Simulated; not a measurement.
# Al2InN3: a trial structure relaxed, part 2 of 3

Aim: relax Al2InN3 from this start, MAX phase (312) type (P6_3/mmc, No. 194), and see where it ends.

DFT PBE, scalar-relativistic, plane waves, PAW.

**3. Rough relaxation on the coarse mesh**

input.yaml reads:

```yaml
crystal:
  lattice:
    - [3.0477423013, 0.0, 0.0]
    - [-1.5238711506, 2.6394222571, 0.0]
    - [0.0, 0.0, 17.5716738542]
  atoms:
    - { symbol: Al, position: [0.3333333333, 0.6666666667, 0.928] }
    - { symbol: Al, position: [0.6666666667, 0.3333333333, 0.428] }
    - { symbol: Al, position: [0.6666666667, 0.3333333333, 0.072] }
    - { symbol: Al, position: [0.3333333333, 0.6666666667, 0.572] }
    - { symbol: In, position: [0.0, 0.0, 0.25] }
    - { symbol: In, position: [0.0, 0.0, 0.75] }
    - { symbol: "N", position: [0.0, 0.0, 0.5] }
    - { symbol: "N", position: [0.0, 0.0, 0.0] }
    - { symbol: "N", position: [0.3333333333, 0.6666666667, 0.365] }
    - { symbol: "N", position: [0.6666666667, 0.3333333333, 0.865] }
    - { symbol: "N", position: [0.6666666667, 0.3333333333, 0.635] }
    - { symbol: "N", position: [0.3333333333, 0.6666666667, 0.135] }
basis:
  ecutwfc: 420
kpoints:
  mp_grid: { grid: [6, 6, 1] }
hamiltonian:
  xc: pbe
scf:
  occupations: { method: gaussian, width: 0.1 }
  lower_state_search: "off"
output:
  forces: true
  stress: true
  eigenvalues: true
relax:
  adjacent_minimum: "off"
  f_tol: 0.04
  max_steps: 70
  cell: { stress_tol: 0.4 }
```

Started as:

```
$ dft run input.yaml --threads 1 --pin off --max-ram 2560MiB --backend cpu --events-out ev --progress --plain --runs-dir out
```

What it wrote:

```text
Warning: RAYON_NUM_THREADS=1 ignored (pool sized by the plan → 1); use --threads N
Engine: dft, x86_64-unknown-linux-gnu
Pseudopotentials: kind: paw
Pseudopotential: Al, paw, valence charge 3, recommended cutoff 420 eV (normal), Al.paw
Pseudopotential: In, paw, valence charge 13, recommended cutoff 420 eV (normal), In.paw
Pseudopotential: N, paw, valence charge 5, recommended cutoff 420 eV (normal), N.paw
Functional definition: PBE
  parameter kappa = 0.804
  parameter beta = 0.06672455060314922
  exchange = pbe_x(kappa = kappa, mu = beta*pi^2/3)
  correlation = pbe_c(beta = beta)
Crystal: 12 atoms, lattice volume = 141.351 Å³
Basis set: ecut = 420 eV, 2747 PW (Γ), exchange–correlation on 48×48×240 points (8 copies of the dense FFT grid, shifted against one another)
Bands: 46, of which v1, the nominal top of the filled ones, is band 34 counted from 1 (33 counted from 0)
Symmetry: 24 space group operations
Space group: P63/mmc (ITA 194), of the structure as read, at distance tolerance 5.2e-5 Å
k-points: 7 of 36
Non-local potential: Al, projectors of the file, l = 0: 2, l = 1: 2, l = 2: 1
Non-local potential: In, projectors of the file, l = 0: 2, l = 1: 2, l = 2: 2, l = 3: 2
Non-local potential: N, projectors of the file, l = 0: 2, l = 1: 2, l = 2: 1
PAW form: soft (Blöchl's): semilocal exchange-correlation on the pseudo side does not see the compensation charge
PAW one-centre angular grid: Al, 110 points (default); XC on 64 Gauss nodes
PAW one-centre angular grid: In, 590 points (default); XC on 64 Gauss nodes
PAW one-centre angular grid: N, 110 points (default); XC on 64 Gauss nodes
Initial density: superposition of atomic densities (neutral atoms: chi_scale 0, normalization atom), corrected by the library's trained network
Initial wavefunctions: pseudopotential atomic-orbital guess
Functional: x = pbe(κ = 0.804, μ = 0.2195149727645171), c = pbe(β = 0.06672455060314922)
SCF iter   1: F=—  HF=-15651.726289 eV  |F-HF|=—  |Δ(HF+E_count)|=         —  Δρ=1.02e-2  dr2=1.05e0  ethr=1.77e-3  ⟨swp⟩=7.6  Hψ=1439  notcnv=0  defer=9
preconditioner: auto → Resta (q_TF=auto, 2.415 Å⁻¹)  ε∞=4.6  [insulator: Δε(μ)=0.128 eV  Ē_g=13.532 eV  σ=0.100 eV  W_gap=0.54  n_scr=30 (ndim 8)  ℏωp=25.8 eV  f_vac=0.000  D(μ)=5.94/eV (n_scr^D=56)  ε∞_Penn≈4.6]
SCF iter   2: F=—  HF=-15651.602807 eV  |F-HF|=—  |Δ(HF+E_count)|=   1.23e-1  Δρ=3.53e-3  dr2=1.27e-1  ethr=1.55e-3  ⟨swp⟩=1.7  Hψ=395  notcnv=0  defer=25
preconditioner: auto → Kerker (q_TF=auto, 2.415 Å⁻¹)  [metal: Δε(μ)=0.019 eV  Ē_g=13.512 eV  σ=0.100 eV  W_gap=0.11  n_scr=30 (ndim 8)  ℏωp=25.8 eV  f_vac=0.000  D(μ)=6.78/eV (n_scr^D=70)]
SCF iter   3: F=—  HF=-15651.588379 eV  |F-HF|=—  |Δ(HF+E_count)|=   1.44e-2  Δρ=1.35e-3  dr2=2.57e-3  ethr=1.86e-4  ⟨swp⟩=1.6  Hψ=297  notcnv=0  defer=29
SCF iter   4: F=—  HF=-15651.588447 eV  |F-HF|=—  |Δ(HF+E_count)|=   6.75e-5  Δρ=5.49e-4  dr2=1.61e-3  ethr=3.77e-6  ⟨swp⟩=2.1  Hψ=421  notcnv=0  defer=29
SCF iter   5: F=—  HF=-15651.588274 eV  |F-HF|=—  |Δ(HF+E_count)|=   1.73e-4  Δρ=1.36e-4  dr2=8.17e-5  ethr=2.36e-6  ⟨swp⟩=1.0  Hψ=289  notcnv=0  defer=29
SCF iter   6: F=—  HF=-15651.588156 eV  |F-HF|=—  |Δ(HF+E_count)|=   1.18e-4  Δρ=2.29e-5  dr2=2.77e-6  ethr=1.20e-7  ⟨swp⟩=1.4  Hψ=313  notcnv=0  defer=31
SCF iter   7: F=—  HF=-15651.588156 eV  |F-HF|=—  |Δ(HF+E_count)|=   3.47e-7  Δρ=6.12e-6  dr2=1.49e-7  ethr=4.07e-9  ⟨swp⟩=2.6  Hψ=453  notcnv=0  defer=31
SCF iter   8: F=-15651.588156 eV  HF=-15651.588156 eV  |F-HF|=1.07e-8  |Δ(HF+E_count)|=   2.85e-8  Δρ=2.09e-6  dr2=1.41e-8  ethr=1.47e-10  ⟨swp⟩=12.9  Hψ=1439  notcnv=0
SCF 1 converged in 8 iterations: F = -15651.588156 eV  dr2 = 1.41e-8
relax step   1: F+E_penalty+E_count = -15651.58815568 eV  Δ(F+E_penalty+E_count) = +0.000e0 eV  max|allowed force component| = 7.115e-1 eV/Å  Δτ_max = 0.0000 Å  P = -17.102 GPa  Ω = 141.351 Å³  (8 SCF iters, dr2 threshold 1.00e-7 eV, accepted)
Crystal: 12 atoms, lattice volume = 133.853 Å³
Basis set: ecut = 420 eV, 2599 PW (Γ), exchange–correlation on 48×48×240 points (8 copies of the dense FFT grid, shifted against one another)
Initial density: handed on by an earlier stage of this run
Initial wavefunctions: those handed on with the density
iter 1 solved again at ethr=1.13e-3 eV; its pass at ethr=3.10e-3 eV (dr2=7.66e-1 eV) is discarded
SCF iter   1: F=—  HF=-15653.403748 eV  |F-HF|=—  |Δ(HF+E_count)|=         —  Δρ=1.78e-2  dr2=7.60e-1  ethr=1.13e-3  ⟨swp⟩=2.0  Hψ=1531  notcnv=0
preconditioner: auto → Kerker (q_TF=auto, 2.437 Å⁻¹)  [metal: Δε(μ)=0.021 eV  Ē_g=14.036 eV  σ=0.100 eV  W_gap=0.12  n_scr=30 (ndim 8)  ℏωp=26.5 eV  f_vac=0.000  D(μ)=2.66/eV (n_scr^D=10)]
SCF iter   2: F=—  HF=-15653.310688 eV  |F-HF|=—  |Δ(HF+E_count)|=   9.31e-2  Δρ=8.99e-3  dr2=2.45e-1  ethr=1.12e-3  ⟨swp⟩=2.1  Hψ=384  notcnv=0
SCF iter   3: F=—  HF=-15653.270929 eV  |F-HF|=—  |Δ(HF+E_count)|=   3.98e-2  Δρ=1.89e-3  dr2=2.49e-2  ethr=3.60e-4  ⟨swp⟩=2.0  Hψ=375  notcnv=0
SCF iter   4: F=—  HF=-15653.267425 eV  |F-HF|=—  |Δ(HF+E_count)|=   3.50e-3  Δρ=5.78e-4  dr2=1.57e-3  ethr=3.66e-5  ⟨swp⟩=1.0  Hψ=362  notcnv=0  defer=1
SCF iter   5: F=—  HF=-15653.267155 eV  |F-HF|=—  |Δ(HF+E_count)|=   2.70e-4  Δρ=1.89e-4  dr2=4.41e-4  ethr=2.32e-6  ⟨swp⟩=2.1  Hψ=420  notcnv=0  defer=1
SCF iter   6: F=—  HF=-15653.267053 eV  |F-HF|=—  |Δ(HF+E_count)|=   1.02e-4  Δρ=9.45e-5  dr2=2.45e-5  ethr=6.48e-7  ⟨swp⟩=2.1  Hψ=420  notcnv=0  defer=1
SCF iter   7: F=—  HF=-15653.267048 eV  |F-HF|=—  |Δ(HF+E_count)|=   5.73e-6  Δρ=2.60e-5  dr2=1.87e-6  ethr=3.61e-8  ⟨swp⟩=2.4  Hψ=529  notcnv=0  defer=1
SCF iter   8: F=-15653.267047 eV  HF=-15653.267047 eV  |F-HF|=8.37e-8  |Δ(HF+E_count)|=   4.56e-7  Δρ=8.13e-6  dr2=1.47e-7  ethr=1.76e-9  ⟨swp⟩=9.9  Hψ=1452  notcnv=0
the search or the solves at the SCF's close seem to have found levels that the self-consistency loop had missed (the run counts 2). By its estimate they hold under 1e-12 electrons; where the run keeps them, the occupations were computed again with them
SCF 2 converged in 8 iterations: F = -15653.267047 eV  dr2 = 1.47e-7
relax step   2: F+E_penalty+E_count = -15653.26704696 eV  Δ(F+E_penalty+E_count) = -1.679e0 eV  max|allowed force component| = 1.111e0 eV/Å  Δτ_max = 0.0378 Å  P = -13.763 GPa  Ω = 133.853 Å³  energy of the carried Pulay correction = +2.035e-2 eV  (8 SCF iters, dr2 threshold 1.20e-6 eV, accepted)
Crystal: 12 atoms, lattice volume = 125.897 Å³
Basis set: ecut = 420 eV, 2441 PW (Γ), exchange–correlation on 48×48×240 points (8 copies of the dense FFT grid, shifted against one another)
iter 1 solved again at ethr=8.66e-4 eV; its pass at ethr=3.10e-3 eV (dr2=5.89e-1 eV) is discarded
SCF iter   1: F=—  HF=-15654.850253 eV  |F-HF|=—  |Δ(HF+E_count)|=         —  Δρ=1.84e-2  dr2=5.86e-1  ethr=8.66e-4  ⟨swp⟩=2.3  Hψ=1639  notcnv=0  defer=1
preconditioner: auto → Resta (q_TF=auto, 2.462 Å⁻¹)  ε∞=4.5  [insulator: Δε(μ)=0.678 eV  Ē_g=14.587 eV  σ=0.100 eV  W_gap=1.00  n_scr=30 (ndim 8)  ℏωp=27.3 eV  f_vac=0.000  D(μ)=0.00/eV (n_scr^D=0)  ε∞_Penn≈4.5]
SCF iter   2: F=—  HF=-15654.735555 eV  |F-HF|=—  |Δ(HF+E_count)|=   1.15e-1  Δρ=7.30e-3  dr2=9.54e-2  ethr=8.62e-4  ⟨swp⟩=2.9  Hψ=482  notcnv=0
SCF iter   3: F=—  HF=-15654.716561 eV  |F-HF|=—  |Δ(HF+E_count)|=   1.90e-2  Δρ=1.78e-3  dr2=3.18e-3  ethr=1.40e-4  ⟨swp⟩=2.3  Hψ=433  notcnv=0  defer=2
SCF iter   4: F=—  HF=-15654.716126 eV  |F-HF|=—  |Δ(HF+E_count)|=   4.35e-4  Δρ=1.95e-4  dr2=4.95e-5  ethr=4.68e-6  ⟨swp⟩=2.7  Hψ=481  notcnv=0  defer=3
SCF iter   5: F=—  HF=-15654.716108 eV  |F-HF|=—  |Δ(HF+E_count)|=   1.88e-5  Δρ=3.41e-5  dr2=2.07e-6  ethr=7.28e-8  ⟨swp⟩=2.0  Hψ=435  notcnv=0  defer=3
SCF iter   6: F=-15654.716107 eV  HF=-15654.716107 eV  |F-HF|=7.79e-8  |Δ(HF+E_count)|=   2.75e-7  Δρ=8.29e-6  dr2=1.18e-7  ethr=1.76e-9  ⟨swp⟩=11.1  Hψ=1599  notcnv=0
the search or the solves at the SCF's close seem to have found levels that the self-consistency loop had missed (the run counts 2). By its estimate they hold under 1e-12 electrons; where the run keeps them, the occupations were computed again with them
SCF 3 converged in 6 iterations: F = -15654.716107 eV  dr2 = 1.18e-7
relax step   3: F+E_penalty+E_count = -15654.71610731 eV  Δ(F+E_penalty+E_count) = -1.449e0 eV  max|allowed force component| = 1.725e0 eV/Å  Δτ_max = 0.0612 Å  P = -7.508 GPa  Ω = 125.897 Å³  energy of the carried Pulay correction = +4.320e-2 eV  (6 SCF iters, dr2 threshold 1.20e-6 eV, accepted)
[... from here on, the SCF cycles and remarks between the steps are left out ...]
relax step   4: F+E_penalty+E_count = -15655.50790947 eV  Δ(F+E_penalty+E_count) = -7.918e-1 eV  max|allowed force component| = 1.069e0 eV/Å  Δτ_max = 0.1072 Å  P = +4.152 GPa  Ω = 117.600 Å³  energy of the carried Pulay correction = +6.853e-2 eV  (6 SCF iters, dr2 threshold 1.20e-6 eV, accepted)
relax step   5: F+E_penalty+E_count = -15655.59510036 eV  Δ(F+E_penalty+E_count) = -8.719e-2 eV  max|allowed force component| = 5.586e-1 eV/Å  Δτ_max = 0.0395 Å  P = +3.688 GPa  Ω = 117.593 Å³  energy of the carried Pulay correction = +6.855e-2 eV  (6 SCF iters, dr2 threshold 1.20e-6 eV, accepted)
relax step   6: F+E_penalty+E_count = -15655.64669661 eV  Δ(F+E_penalty+E_count) = -5.160e-2 eV  max|allowed force component| = 2.359e-1 eV/Å  Δτ_max = 0.0179 Å  P = +2.034 GPa  Ω = 118.474 Å³  energy of the carried Pulay correction = +6.579e-2 eV  (6 SCF iters, dr2 threshold 1.20e-6 eV, accepted)
relax step   7: F+E_penalty+E_count = -15655.65597986 eV  Δ(F+E_penalty+E_count) = -9.283e-3 eV  max|allowed force component| = 3.027e-2 eV/Å  Δτ_max = 0.0198 Å  P = -0.656 GPa  Ω = 119.998 Å³  energy of the carried Pulay correction = +6.105e-2 eV  (6 SCF iters, dr2 threshold 1.20e-6 eV, accepted)
relax step   8: F+E_penalty+E_count = -15655.66098865 eV  Δ(F+E_penalty+E_count) = -5.009e-3 eV  max|allowed force component| = 2.257e-2 eV/Å  Δτ_max = 0.0013 Å  P = +0.061 GPa  Ω = 119.580 Å³  energy of the carried Pulay correction = +6.234e-2 eV  (6 SCF iters, dr2 threshold 1.20e-6 eV, accepted)
relax step   9: F+E_penalty+E_count = -15655.63601877 eV  Δ(F+E_penalty+E_count) = +2.497e-2 eV  max|allowed force component| = 2.646e-2 eV/Å  Δτ_max = 0.0000 Å  P = -0.255 GPa  Ω = 119.580 Å³  stress off target by 6.49e-1 GPa  SCF on the basis re-selected at this cell (its energy is not comparable with the rows above)  (6 SCF iters)
relax step  10: F+E_penalty+E_count = -15655.63685854 eV  Δ(F+E_penalty+E_count) = -8.398e-4 eV  max|allowed force component| = 1.214e-3 eV/Å  Δτ_max = 0.0021 Å  P = -0.011 GPa  Ω = 119.445 Å³  energy of the carried Pulay correction = +4.481e-4 eV  (6 SCF iters, dr2 threshold 1.05e-6 eV, accepted)
iter 1 solved again at ethr=1.33e-7 eV; its pass at ethr=3.10e-3 eV (dr2=9.02e-5 eV) is discarded
SCF iter   1: F=—  HF=-15655.636228 eV  |F-HF|=—  |Δ(HF+E_count)|=         —  Δρ=1.17e-5  dr2=2.27e-8  ethr=1.33e-7  ⟨swp⟩=3.3  Hψ=2407  notcnv=0
eigensolver tolerance schedule: the retry pair's looser diagonalisation over-reported the residual by 3979.83 of it (diagonalisation noise at 0.21 of the residual, at the tolerance the schedule requests for it); recorded, not acted on — ethr = c·dr2/N_el stays at c = 1.0e-1
preconditioner: auto → Resta (q_TF=auto, 2.484 Å⁻¹)  ε∞=4.5  [insulator: Δε(μ)=1.628 eV  Ē_g=15.059 eV  σ=0.100 eV  W_gap=1.00  n_scr=28 (ndim 8)  ℏωp=28.0 eV  f_vac=0.000  D(μ)=0.00/eV (n_scr^D=0)  ε∞_Penn≈4.5]
SCF iter   2: F=—  HF=-15655.636228 eV  |F-HF|=—  |Δ(HF+E_count)|=   4.94e-7  Δρ=5.99e-6  dr2=4.91e-9  ethr=3.33e-11  ⟨swp⟩=2.7  Hψ=614  notcnv=0
iter 3 did not close the SCF: its close was put off for the readings that it lacked (scf_convergence_deferred on its scf_iter line)
SCF iter   3: F=-15655.636228 eV  HF=-15655.636228 eV  |F-HF|=1.07e-9  |Δ(HF+E_count)|=   2.47e-8  Δρ=1.33e-6  dr2=3.72e-10  ethr=7.22e-12  ⟨swp⟩=2.0  Hψ=530  notcnv=0
iter 4 did not close the SCF: its close was put off for the readings that it lacked (scf_convergence_deferred on its scf_iter line)
SCF iter   4: F=-15655.636228 eV  HF=-15655.636228 eV  |F-HF|=1.46e-11  |Δ(HF+E_count)|=   1.19e-9  Δρ=1.63e-7  dr2=1.00e-11  ethr=1.00e-12  ⟨swp⟩=2.0  Hψ=450  notcnv=0
iter 5 did not close the SCF: its close was put off for the readings that it lacked (scf_convergence_deferred on its scf_iter line)
SCF iter   5: F=-15655.636228 eV  HF=-15655.636228 eV  |F-HF|=7.28e-12  |Δ(HF+E_count)|=  1.27e-11  Δρ=3.42e-8  dr2=1.02e-12  ethr=1.00e-12  ⟨swp⟩=1.0  Hψ=322  notcnv=0
iter 6 did not close the SCF: its close was put off for the readings that it lacked (scf_convergence_deferred on its scf_iter line)
SCF iter   6: F=-15655.636228 eV  HF=-15655.636228 eV  |F-HF|=0.00e0  |Δ(HF+E_count)|=  5.46e-12  Δρ=4.49e-9  dr2=2.74e-14  ethr=1.00e-12  ⟨swp⟩=1.0  Hψ=322  notcnv=0
SCF iter   7: F=-15655.636228 eV  HF=-15655.636228 eV  |F-HF|=3.64e-12  |Δ(HF+E_count)|=    0.00e0  Δρ=1.26e-9  dr2=1.75e-15  ethr=1.00e-12  ⟨swp⟩=4.7  Hψ=839  notcnv=0
SCF 11 converged in 7 iterations: F = -15655.636228 eV  dr2 = 1.75e-15
relax step  11: F+E_penalty+E_count = -15655.63622839 eV  Δ(F+E_penalty+E_count) = +6.301e-4 eV  max|allowed force component| = 1.240e-3 eV/Å  Δτ_max = 0.0000 Å  P = -0.014 GPa  Ω = 119.445 Å³  stress off target by 2.83e-2 GPa  SCF on the basis re-selected at this cell (its energy is not comparable with the rows above)  (7 SCF iters)
basis re-selected at this cell: Δ(F+E_penalty+E_count) = +6.301e-4 eV, ΔP = -0.003 GPa vs the last step (what re-selecting the basis moved, of the pressure what is left beyond the Pulay correction that the steps carried, after the strain that the cell walked since its last selection, with what the two solves' SCF thresholds leave and, on support functions, any second-order correction that the steps lacked; it is no measure of the basis error at this ecutwfc). This SCF's stress stands 2.83e-2 GPa from its target on what of the cell is left free (relax.cell.stress_tol is 4.00e-1 GPa) and its largest allowed force component is 1.24e-3 eV/Å (relax.f_tol is 4.00e-2 eV/Å): within both
SCF converged after 7 iterations
Free energy (F): -15655.636228 eV
Harris-Foulkes:  -15655.636228 eV  (|F-HF|=3.64e-12)
Internal energy: -15655.636228 eV  (E = F + TS)
E sigma→0 (E₀):  -15655.636228 eV
Fermi energy:    12.588753 eV
--- Per-component energies (eV) ---
  E_band       = 232.720271
  E_kinetic    = 1390.117939
  E_local      = -3600.278258  (includes V_loc(G=0)·N_el)
  E_nonlocal   = 1047.982880
  E_hartree    = 1464.097604
  E_xc         = -958.807265
  E_vxc        = -785.765667  (∫ρ·V_xc dr)
  E_paw        = -10950.127943  (= ΣΔE_a)
  E_vpaw       = -747.532447  (= ΣTr[D̂ρ^β])
  E_aug_tail   = 0.000614  (compensation charges beyond the density's cutoff)
  E_ewald      = -4048.621800
  E_smearing   = -0.000000  (= −TS)
  E_closure    = 0.000000  (closes the sum)
  Σ components = -15655.636228   (vs F -15655.636228, Δ=0.00e0)
--- Forces (eV/Å), atoms counted from 1 ---
  atom   1  Al     0.00000000     0.00000000    -0.00074652
  atom   2  Al    -0.00000000    -0.00000000    -0.00074652
  atom   3  Al    -0.00000000    -0.00000000     0.00074652
  atom   4  Al     0.00000000     0.00000000     0.00074652
  atom   5  In     0.00000000     0.00000000     0.00000000
  atom   6  In    -0.00000000    -0.00000000     0.00000000
  atom   7  N     -0.00000000     0.00000000     0.00000000
  atom   8  N     -0.00000000     0.00000000     0.00000000
  atom   9  N      0.00000000    -0.00000000    -0.00123954
  atom  10  N      0.00000000     0.00000000    -0.00123954
  atom  11  N      0.00000000     0.00000000     0.00123954
  atom  12  N     -0.00000000    -0.00000000     0.00123954
  max |Σ_I F_I| component: 3.47e-18 eV/Å
--- Stress (GPa, compression-positive) ---
       -0.007167      -0.000000       0.000000
       -0.000000      -0.007167       0.000000
        0.000000       0.000000      -0.028265
  P = ⅓ Tr σ = -0.0142 GPa (-0.142 kbar)
--- Band table (eV; the first three rows and the last of 7) ---
  k-point 0: bands = ["-4.7891", "-4.4189", "-4.1672", "-3.2058", "-2.8591", "-2.6950", "-2.6676", "-2.6676", "-2.6676", "-2.6676", "-2.5761", "-2.1171", "-2.1171", "-2.1171", "-2.1171", "-1.9702", "3.8663", "5.2424", "5.9929", "8.8327", "9.0581", "10.7829", "10.7829", "10.8220", "10.8220", "11.2911", "11.2911", "11.3943", "11.3943", "11.4183", "11.6156", "11.6156", "11.6787", "11.6787", "13.5089", "14.5940", "16.8273", "16.9896", "17.1831", "17.5798", "20.0323", "20.0707", "21.7675", "21.7675", "22.2210", "22.2210"]
  k-point 1: bands = ["-4.3794", "-4.0879", "-3.8246", "-3.3014", "-2.8664", "-2.7096", "-2.5744", "-2.5185", "-2.5063", "-2.5063", "-2.4981", "-2.2736", "-2.1534", "-2.1534", "-1.7415", "-1.2246", "4.3206", "5.3777", "6.4299", "8.1340", "8.3236", "9.3652", "9.5140", "9.5582", "9.8199", "10.2580", "10.2941", "10.3617", "10.8164", "10.8640", "11.1823", "11.3640", "11.5821", "11.7444", "14.5552", "14.8975", "18.1149", "18.2115", "18.4625", "18.9215", "19.2573", "19.6378", "20.5984", "20.9527", "21.3592", "21.9098"]
  k-point 2: bands = ["-3.5930", "-3.5641", "-3.4640", "-3.4327", "-2.7705", "-2.4692", "-2.3807", "-2.2253", "-2.2253", "-2.1786", "-2.1662", "-2.1662", "-1.8960", "-1.4372", "-0.8277", "-0.3928", "5.0334", "5.5571", "5.8981", "6.0400", "6.8589", "6.8606", "7.3744", "8.1736", "8.5022", "9.4595", "9.6740", "10.0953", "10.1934", "10.3298", "10.7877", "10.7997", "11.3031", "11.4481", "14.3948", "14.6755", "16.7240", "16.8168", "17.1416", "18.2117", "19.0055", "19.0718", "20.1506", "20.1904", "21.6760", "21.8753"]
  k-point 6: bands = ["-3.4045", "-3.4045", "-3.1443", "-3.1443", "-2.5439", "-2.5439", "-2.4310", "-2.4310", "-2.1629", "-2.1506", "-1.3549", "-1.3380", "-0.7791", "-0.7791", "0.1128", "0.1128", "5.6036", "5.6036", "5.7845", "6.1206", "6.1206", "6.3720", "6.4333", "6.8080", "6.8080", "7.4972", "8.2247", "8.2247", "8.8815", "8.8815", "9.5236", "10.3256", "10.8307", "10.8307", "14.7743", "14.7743", "15.4279", "16.1325", "19.2920", "19.2920", "19.8164", "19.8164", "20.6040", "20.6040", "21.0385", "21.4887"]
--- Relaxed structure (9 steps of the walk, 9 accepted, 2 SCFs on fresh bases) ---
  F+E_penalty+E_count = -15655.63622839 eV   max|allowed force component| = 1.240e-3 eV/Å   (the final SCF, on the basis selected at the relaxed cell)
  cell:  # Å, volume = 119.4447 Å³
    - [3.01482023138701, -2.855558052266499e-11, 0.0]
    - [-1.507410115668775, 2.6109109082387074, 0.0]
    - [0.0, 0.0, 15.174462732062215]
  atoms:
    - { symbol: Al, position: [0.33333333333333326, 0.6666666666666666, 0.9228259848478453] }
    - { symbol: Al, position: [0.6666666666666666, 0.3333333333333333, 0.4228259848478451] }
    - { symbol: Al, position: [0.6666666666666666, 0.3333333333333333, 0.07717401515215502] }
    - { symbol: Al, position: [0.33333333333333326, 0.6666666666666666, 0.5771740151521549] }
    - { symbol: In, position: [-2.929252624298348e-33, -2.4952854829387962e-33, 0.25] }
    - { symbol: In, position: [3.627845976537647e-33, 2.7462391461890795e-33, 0.75] }
    - { symbol: N, position: [-1.976197475259165e-35, -3.3380280831437664e-35, 0.5] }
    - { symbol: N, position: [-3.583928651159293e-36, -3.2620198953497364e-35, -9.049582865618643e-20] }
    - { symbol: N, position: [0.33333333333333326, 0.6666666666666666, 0.3498248496258489] }
    - { symbol: N, position: [0.6666666666666666, 0.3333333333333333, 0.8498248496258491] }
    - { symbol: N, position: [0.6666666666666666, 0.3333333333333333, 0.6501751503741511] }
    - { symbol: N, position: [0.33333333333333326, 0.6666666666666666, 0.150175150374151] }
```

It took 49 s on 1 thread of Intel Xeon Platinum 8488C (Sapphire Rapids), shared host; peak memory 0.47 GiB.

Relaxation path:

| step | energy from step 1 (eV/cell) | largest force component (eV/Å) | pressure (GPa) | volume (Å³) |
| --- | --- | --- | --- | --- |
| 1 | 0.0000 | 0.7115 | -17.10 | 141.35 |
| 2 | -1.6789 | 1.1111 | -13.76 | 133.85 |
| 3 | -3.1280 | 1.7250 | -7.51 | 125.90 |
| 4 | -3.9198 | 1.0688 | 4.15 | 117.60 |
| 5 | -4.0069 | 0.5586 | 3.69 | 117.59 |
| 6 | -4.0585 | 0.2359 | 2.03 | 118.47 |
| 7 | -4.0678 | 0.0303 | -0.66 | 120.00 |
| 8 | -4.0728 | 0.0226 | 0.06 | 119.58 |
| 9 | -4.0479 | 0.0265 | -0.25 | 119.58 |
| 10 | -4.0487 | 0.0012 | -0.01 | 119.44 |
| 11 | -4.0481 | 0.0012 | -0.01 | 119.44 |

Step 1 is the start. Steps 9, 11 each repeat the geometry before them on a plane-wave basis chosen anew, so the energy can jump there without any move.

|  | before | after | change |
| --- | --- | --- | --- |
| a (Å) | 3.048 | 3.015 | -1.1 % |
| b (Å) | 3.048 | 3.015 | -1.1 % |
| c (Å) | 17.572 | 15.174 | -13.6 % |
| volume (Å³/atom) | 11.78 | 9.95 | -15.5 % |
| shortest distance (Å) | 2.079 | 2.063 | -0.8 % |
| space group (0.01 Å) | P6_3/mmc | P6_3/mmc | same |

The run keeps the 24 symmetry operations of the start, so it could not have lowered the symmetry.

(Continued in part 3 of 3.)
